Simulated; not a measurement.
**AlH2O (SMILES [O][AlH2]) at UCCSD(T)/def2-TZVPP**

Aim: the electronic atomisation energy of AlH2O at UCCSD(T)/def2-TZVPP, from 4 runs. 

The results are computed with an electronic-structure code.

43 further runs of the same task are left out: 1 that didn't finish, 42 set aside as unsound or not needed.

## (1) The system as given

AlH2O has 4 atoms, charge 0, and is taken as a doublet. SMILES: `[O][AlH2]`. The shape is that of a PBE0-D4/def2-TZVP optimisation.

Bond lengths: O1–Al2 1.727 Å, Al2–H3 1.578 Å, Al2–H4 1.578 Å. Angles: O1–Al2–H3 115.8°, O1–Al2–H4 115.8°, H3–Al2–H4 128.3°.

## (2) A single-point energy at UCCSD(T)/def2-TZVPP

The input, run.yaml:

```yaml
crystal:
  periodic: [false, false, false]
  atoms:
    - {symbol: O, position_ang: [0.062600, -0.856300, 1.401400]}
    - {symbol: Al, position_ang: [0.011300, 0.029900, -0.080400]}
    - {symbol: H, position_ang: [-1.149600, -0.360800, -1.076000]}
    - {symbol: H, position_ang: [1.131100, 1.126800, -0.265300]}
basis:
  gaussian: {orbitals: def2-TZVPP}
magnetization: {spin_polarized: true, initial_magnetization: 1}
correlation: {method: ccsd_t, frozen_orbitals: {Al: 5, H: 0, O: 1}}
accuracy: high
scf: {omitted_lower_state_checks: [cluster_reference, increment]}
```

Command:

```
dft run run.yaml --threads 1 --pin off --max-ram 3480MiB --events-out events.jsonl --progress --plain --runs-dir runs
```

Standard output:

```text
Warning: RAYON_NUM_THREADS=1 ignored (pool sized by the plan → 1); use --threads N
Functional definition: HF
  name "HF"
  exchange = exact_x
  correlation = 0
these checks for a lower state are left out or cut short: cluster_reference, increment
1584 factors; integrals over basis functions are off by at most 2.8e-9 eV
mean field evaluation 1: about -8640.9033 eV, gradient 3.9e1 eV
mean field evaluation 2: about -8640.9045 eV, gradient 3.9e1 eV
mean field evaluation 4: about -8650.5672 eV, gradient 9.5e0 eV
mean field evaluation 8: about -8652.3986 eV, gradient 3.4e-1 eV
mean field evaluation 16: about -8652.4008 eV, gradient 1.5e-8 eV
mean field evaluation 32: about -8652.3903 eV, gradient 8.3e-1 eV
mean field evaluation 64: about -8644.5789 eV, gradient 2.7e0 eV
mean field evaluation 96: about -8652.3980 eV, gradient 2.8e-1 eV
mean field -8652.40082836 eV, -317.9698656342 hartree, gradient 3.8e-8 eV, S^2 0.758320; 8 other end points of the search recorded, 0 dependent functions left out
6 core orbitals not correlated: weight in the atoms' cores, before any rotation towards them, 1.000 or more for the frozen orbitals, at most 0.000 for the correlated occupied ones
reference -8652.40082836 eV, -317.9698656342 hartree; 6, 5 occupied and 89, 90 virtual orbitals, 1584 factors
second order -7.29093611 eV of doubles, -0.00000000 eV of singles
cycle   1  -7.75405609 eV  change   -4.6e-1 eV  update   6.7e-2
cycle   2  -7.97930305 eV  change   -2.3e-1 eV  update   2.3e-2
cycle   3  -8.04175350 eV  change   -6.2e-2 eV  update   1.5e-2
cycle   4  -8.04162694 eV  change    1.3e-4 eV  update   7.0e-3
cycle   5  -8.04342781 eV  change   -1.8e-3 eV  update   3.9e-3
cycle   6  -8.04629942 eV  change   -2.9e-3 eV  update   1.9e-3
cycle   7  -8.04628523 eV  change    1.4e-5 eV  update   7.9e-4
cycle   8  -8.04643275 eV  change   -1.5e-4 eV  update   3.7e-4
cycle   9  -8.04648966 eV  change   -5.7e-5 eV  update   1.6e-4
cycle  10  -8.04638503 eV  change    1.0e-4 eV  update   7.5e-5
cycle  11  -8.04640802 eV  change   -2.3e-5 eV  update   3.2e-5
cycle  12  -8.04641053 eV  change   -2.5e-6 eV  update   1.3e-5
cycle  13  -8.04641515 eV  change   -4.6e-6 eV  update   5.2e-6
cycle  14  -8.04641702 eV  change   -1.9e-6 eV  update   2.2e-6
cycle  15  -8.04641669 eV  change    3.3e-7 eV  update   9.8e-7
cycle  16  -8.04641633 eV  change    3.6e-7 eV  update   4.5e-7
cycle  17  -8.04641621 eV  change    1.2e-7 eV  update   2.0e-7
cycle  18  -8.04641625 eV  change   -4.6e-8 eV  update   9.4e-8
cycle  19  -8.04641630 eV  change   -5.0e-8 eV  update   5.3e-8
cycle  20  -8.04641633 eV  change   -2.2e-8 eV  update   3.3e-8
cycle  21  -8.04641633 eV  change   -5.3e-9 eV  update   2.7e-8
cycle  22  -8.04641625 eV  change    8.3e-8 eV  update   7.1e-8
cycle  23  -8.04641628 eV  change   -3.2e-8 eV  update   2.8e-8
cycle  24  -8.04641628 eV  change    2.4e-9 eV  update   1.9e-8
cycle  25  -8.04641629 eV  change   -7.2e-9 eV  update   1.6e-8
cycle  26  -8.04641629 eV  change   -5.0e-9 eV  update   1.2e-8
cycle  27  -8.04641629 eV  change   -1.5e-9 eV  update   9.2e-9
cycle  28  -8.04641629 eV  change    2.2e-9 eV  update   6.2e-9
cycle  29  -8.04641629 eV  change    2.7e-9 eV  update   3.1e-9
cycle  30  -8.04641629 eV  change   8.9e-10 eV  update   1.6e-9
cycle  31  -8.04641629 eV  change   3.1e-10 eV  update  6.7e-10
perturbative correction -0.21729294 eV, -0.0079853684 hartree
Total energy: -8660.66453759 eV, -318.2735513471 hartree
Checks for a lower state left out: cluster_reference, increment
```

Run time: 45 s. Hardware: 1 thread of Arm Neoverse V2, shared host; peak memory 1.3 GiB.

## (3) The Al atom at the same level

The input, input.yaml:

```yaml
crystal:
  periodic: [false, false, false]
  atoms:
    - symbol: Al
      position_ang: [0.000000, 0.000000, 0.000000]
basis:
  gaussian:
    orbitals: def2-TZVPP
magnetization:
  spin_polarized: true
  initial_magnetization: 1
correlation:
  method: ccsd_t
  frozen_orbitals: {Al: 5}
accuracy: high
scf:
  omitted_lower_state_checks: [cluster_reference, increment]
```

Run the same way, it converges to -241.92630 Eh (log not shown).

## (4) The H atom: a single-point energy at UHF/def2-TZVPP

The input, input.yaml:

```yaml
crystal:
  periodic: [false, false, false]
  atoms:
    - {symbol: H, position_ang: [0.000000, 0.000000, 0.000000]}
basis:
  gaussian:
    orbitals: def2-TZVPP
magnetization:
  spin_polarized: true
  initial_magnetization: 1
hamiltonian:
  xc: hf
accuracy: high
```

Run the same way, it converges to -0.49981 Eh (log not shown).

## (5) The O atom

The input, run.yaml:

```yaml
crystal:
  periodic: [false, false, false]
  atoms:
    - symbol: O
      position_ang: [0.000000, 0.000000, 0.000000]
basis:
  gaussian:
    orbitals: def2-TZVPP
magnetization:
  spin_polarized: true
  initial_magnetization: 2
correlation:
  method: ccsd_t
  frozen_orbitals: {O: 1}
accuracy: high
scf:
  omitted_lower_state_checks: [cluster_reference, increment]
```

Run the same way, it converges to -74.97675 Eh (log not shown).

## (6) What came out

Level: UCCSD(T)/def2-TZVPP, 6 core orbitals frozen.

| quantity | value |
| --- | --- |
| molecule: total energy | -318.27355 Eh |
| molecule: correlation energy (6 core orbitals frozen) | -303.7 mEh |
| molecule: (T) correction | -7.99 mEh |
| molecule: ⟨S²⟩ of the reference determinant | 0.758 |
| molecule: T1 diagnostic | 0.018 |
| Al atom: total energy | -241.92630 Eh |
| Al atom: correlation energy (5 core orbitals frozen) | -51.9 mEh |
| Al atom: (T) correction | -1.14 mEh |
| Al atom: ⟨S²⟩ of the reference determinant | 0.770 |
| Al atom: T1 diagnostic | 0.018 |
| H atom: total energy | -0.49981 Eh |
| H atom: ⟨S²⟩ | 0.750 |
| O atom: total energy | -74.97675 Eh |
| O atom: correlation energy (1 core orbital frozen) | -161.1 mEh |
| O atom: (T) correction | -2.85 mEh |
| O atom: ⟨S²⟩ of the reference determinant | 2.008 |
| O atom: T1 diagnostic | 0.006 |
| electronic atomisation energy | 10.092 eV |

What this shows: Taking the molecule apart into free atoms costs 10.09 eV (974 kJ/mol), before zero-point energy and without spin-orbit coupling. The triples (molecule) make up 2.6 % of the correlation energy. The triples (Al atom) make up 2.2 % of the correlation energy. The triples (O atom) make up 1.8 % of the correlation energy.
